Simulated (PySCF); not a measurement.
# C₅H₈F₂O₂: a tour of settings, part 2 of 2

PySCF 2.14.0. Atoms count from 0. Earlier steps stand in the parts before.

## 5. Ultraviolet spectrum: PBE0/6-311G**

Job settings and geometry (Å):

```
{"job": {"kind": "uv", "xc": "PBE0", "basis": "6-311G**", "nstates": 6, "ntriplets": 2, "tda": true, "scf": {"max_cycle": 82}}, "charge": 0, "multiplicity": 1}
C     -3.093419    -0.302838    -0.062617
C     -0.260125     0.731550    -0.411813
O     -0.826107    -0.896327    -0.518932
C      0.449938    -0.560980    -0.857853
O      1.117320    -0.000393     0.286945
C      2.425929     0.240366     0.177769
F      2.934297     0.127943    -1.062369
C      3.183239     0.588211     1.212572
F      4.490224     0.865161     1.068411
H     -3.421081    -0.803669    -0.969179
H     -3.763004     0.525071     0.152067
H     -3.127464    -1.014124     0.757070
H     -1.331682     0.716071     0.674707
H     -1.623997     0.929038    -1.071763
H      0.956698    -1.483138    -1.167980
H      0.485193     0.183210    -1.676293
H      2.813690     0.684072     2.217541
```

Method: TDA PBE0/6-311G**, vertical, gas phase, core orbitals frozen in the response.

Standard output:

```text
final grid: 144640 points
cycle   1  E = -544.0707772308  dE =  1.803e+00  |g| = 1.282e+00  |ddm| = 3.352e+00
cycle   2  E = -540.9245177078  dE =  3.146e+00  |g| = 3.849e+00  |ddm| = 3.953e+00
cycle   3  E = -544.3846613553  dE = -3.460e+00  |g| = 5.184e-01  |ddm| = 3.219e+00
cycle   4  E = -544.4155284558  dE = -3.087e-02  |g| = 3.241e-01  |ddm| = 5.196e-01
cycle   5  E = -544.4339713363  dE = -1.844e-02  |g| = 5.567e-02  |ddm| = 1.897e-01
cycle   6  E = -544.4347559425  dE = -7.846e-04  |g| = 2.070e-02  |ddm| = 6.549e-02
cycle   7  E = -544.4347731173  dE = -1.717e-05  |g| = 1.655e-02  |ddm| = 3.495e-02
cycle   8  E = -544.4348563545  dE = -8.324e-05  |g| = 3.605e-03  |ddm| = 2.146e-02
cycle   9  E = -544.4348590091  dE = -2.655e-06  |g| = 1.394e-03  |ddm| = 4.951e-03
cycle  10  E = -544.4348595395  dE = -5.304e-07  |g| = 3.909e-04  |ddm| = 1.873e-03
cycle  11  E = -544.4348595792  dE = -3.967e-08  |g| = 1.334e-04  |ddm| = 5.209e-04
cycle  12  E = -544.4348595894  dE = -1.023e-08  |g| = 5.410e-05  |ddm| = 3.158e-04
cycle  13  E = -544.4348595914  dE = -2.013e-09  |g| = 3.304e-05  |ddm| = 1.937e-04
cycle  14  E = -544.4348595917  dE = -2.888e-10  |g| = 1.024e-05  |ddm| = 3.738e-05
converged SCF energy = -544.4348595917

Static polarisability (au): isotropic 108.230, principal 60.101 76.139 188.450

Singlet excitations
state   eV       nm        f      main configurations
  1   1.9528    634.9   0.00662   H-1->L 0.83, H->L 0.14
  2   3.2447    382.1   0.20985   H->L+1 0.41, H->L 0.40, H-1->L 0.09
  3   3.6198    342.5   0.05409   H-1->L+1 0.71, H->L+1 0.10
  4   3.9172    316.5   0.09795   H-2->L 0.91
  5   3.9763    311.8   0.14510   H->L+1 0.42, H-1->L+1 0.24, H->L 0.17
  6   4.8301    256.7   0.02927   H-3->L 0.66, H-4->L 0.27

Triplet excitations (Tamm-Dancoff, eV): 0.4043 1.3511
```

It took 33 s on 1 thread of Arm Neoverse V2, shared host; peak memory 0.91 GiB.

A normal end doesn't make this result sound: one atom of the first bond was moved so that the bond is 2.0 times as long. Its HOMO lies at -5.98 eV, against -5.26 eV in step 2 (BP86/pcSseg-1), a different level, so the two don't compare directly.

## 6. Nuclear shieldings: OPBE/STO-3G

Settings changed since step 5:

```diff
@@ -1,4 +1,4 @@
-{"job": {"kind": "uv", "xc": "PBE0", "basis": "6-311G**", "nstates": 6, "ntriplets": 2, "tda": true, "scf": {"max_cycle": 82}}, "charge": 0, "multiplicity": 1}
+{"job": {"kind": "nmr", "xc": "OPBE", "basis": "STO-3G", "pop": false, "grid": 1}, "charge": 0, "multiplicity": 1}
 C     -3.093419    -0.302838    -0.062617
-C     -0.260125     0.731550    -0.411813
+C     -1.676772     0.214356    -0.237215
 O     -0.826107    -0.896327    -0.518932
```

With the program's defaults for keys left out, this is: GIAO OPBE/STO-3G NMR shielding, non-relativistic, gas phase.

Standard output:

```text
final grid: 66640 points
cycle   1  E = -537.8869404259  dE =  1.437e+00  |g| = 7.191e-01  |ddm| = 5.406e+00
cycle   2  E = -537.5973436994  dE =  2.896e-01  |g| = 1.268e+00  |ddm| = 2.579e+00
cycle   3  E = -538.0495942824  dE = -4.523e-01  |g| = 1.386e-01  |ddm| = 1.671e+00
cycle   4  E = -538.0538724333  dE = -4.278e-03  |g| = 9.066e-02  |ddm| = 3.773e-01
cycle   5  E = -538.0567513432  dE = -2.879e-03  |g| = 3.438e-02  |ddm| = 1.933e-01
cycle   6  E = -538.0571302709  dE = -3.789e-04  |g| = 5.033e-03  |ddm| = 5.204e-02
cycle   7  E = -538.0571386686  dE = -8.398e-06  |g| = 1.951e-03  |ddm| = 1.061e-02
cycle   8  E = -538.0571400159  dE = -1.347e-06  |g| = 2.820e-04  |ddm| = 3.375e-03
cycle   9  E = -538.0571400428  dE = -2.690e-08  |g| = 1.091e-04  |ddm| = 5.394e-04
cycle  10  E = -538.0571400463  dE = -3.530e-09  |g| = 1.943e-05  |ddm| = 1.729e-04
cycle  11  E = -538.0571400464  dE = -1.044e-10  |g| = 8.829e-06  |ddm| = 3.460e-05
converged SCF energy = -538.0571400464

GIAO shielding tensors (ppm)
atom      isotropic    diamagn.    paramagn.     s11        s22        s33       span
  0 C      214.422     242.910     -28.489    207.207    209.538    226.520     19.313
  1 C      174.244     248.799     -74.555    143.633    163.008    216.092     72.459
  2 O      341.221     374.705     -33.484    305.706    343.579    374.379     68.674
  3 C      156.303     250.961     -94.658    120.445    157.850    190.613     70.168
  4 O      294.828     383.254     -88.426    250.871    313.950    319.663     68.792
  5 C      116.774     260.057    -143.283     86.728    120.735    142.860     56.131
  6 F      323.010     454.930    -131.920    253.801    296.850    418.379    164.577
  7 C      138.829     257.302    -118.473     86.094    161.545    168.848     82.755
  8 F      373.436     447.928     -74.492    254.817    357.112    508.379    253.562
  9 H       31.673      28.747       2.926     26.481     29.366     39.173     12.692
 10 H       31.955      28.329       3.626     26.950     28.655     40.260     13.310
 11 H       31.617      29.528       2.090     26.417     29.466     38.970     12.553
 12 H       30.209      33.855      -3.646     24.096     31.471     35.059     10.963
 13 H       30.969      32.954      -1.985     26.049     31.039     35.820      9.771
 14 H       29.074      31.158      -2.084     23.764     29.223     34.234     10.470
 15 H       29.676      32.925      -3.249     24.600     30.108     34.319      9.720
 16 H       28.398      31.429      -3.031     24.806     29.086     31.302      6.495
```

It took 5.7 s on 1 thread of Arm Neoverse V2, shared host.

This run: δ C5 115.0, C7 93.0, C3 75.5, C1 57.5, H16 4.50, H14 3.52 ppm (means over like atoms).

## 7. Side by side: NMR shifts

Shifts (ppm) of some atoms, chosen among heavy atoms and hydrogens apart, means over like atoms, with basis size and wall time:

| run | C5 | H16 | H14 | O4 | O2 | F6 | F8 | functions | time |
| --- | --- | --- | --- | --- | --- | --- | --- | --- | --- |
| BP86/pcSseg-1 | 165.8 | 6.64 | 5.80 | 132.9 | 91.8 | -140.9 | -243.0 | 193 | 30 s |
| B3LYP/pcSseg-0 | 174.4 | 6.63 | 5.83 | 118.5 | 73.4 | -129.9 | -224.2 | 97 | 7.7 s |
| OPBE/STO-3G | 115.0 | 4.50 | 3.52 | 39.4 | -7.0 | -63.4 | -113.8 | 53 | 5.7 s |

## 8. Results

What follows sums up all 2 parts.

| quantity | value |
| --- | --- |
| ¹³C shifts against TMS (BP86/pcSseg-1) | 165.8, 127.3, 100.5, 73.4, 17.6 ppm |
| ¹H shifts against TMS (BP86/pcSseg-1, means over atoms taken as alike) | 6.64, 5.80, 3.95, 1.35 ppm |
| ¹⁷O shifts against H2O (BP86/pcSseg-1) | 132.9, 91.8 ppm |
| ¹⁹F shifts against CFCl3 (BP86/pcSseg-1) | -140.9, -243.0 ppm |
| largest coupling of the table (B97-D/pcseg-1) | ¹J(C,F) C5–F6, -270.4 Hz |
| range of the shift of F8 (minimal bases aside) | -243.0 to -224.2 ppm |
| property runs in this session | 5, of which 0 failed and 2 gave unsound results |

Single values in the summary come from the first sound run of each kind (BP86/pcSseg-1; B97-D/pcseg-1), which need not be the best level. The most deshielded carbon is C5 (alkene carbon bearing oxygen bonded to F), at 165.8 ppm: an sp2 carbon further deshielded by the attached heteroatom. H16 (hydrogen on a β carbon of an enol-ether or enamine type C=C bonded to F) lies farthest downfield among hydrogen, at 6.64 ppm; attached to an sp2 carbon and in the plane of the double bond. At BP86/pcSseg-1: The largest span, 154 ppm, is at F8, where the paramagnetic term is -78 ppm. Of the pairs tabulated at B97-D/pcseg-1, C5–F6 couples most strongly (-270.4 Hz; Fermi contact -267.1 Hz). Couplings across rotatable bonds belong to this one conformer; where others are populated, the observed values are averages. Density functionals describe couplings to fluorine poorly, F–F couplings above all, so those rows are rough. Leaving out the minimal-basis runs, which are unusable for shieldings: Across the 2 runs the shift of F8 moves most, between -243.0 (BP86/pcSseg-1) and -224.2 ppm (B3LYP/pcSseg-0). Couplings from bases without tight functions are rough.
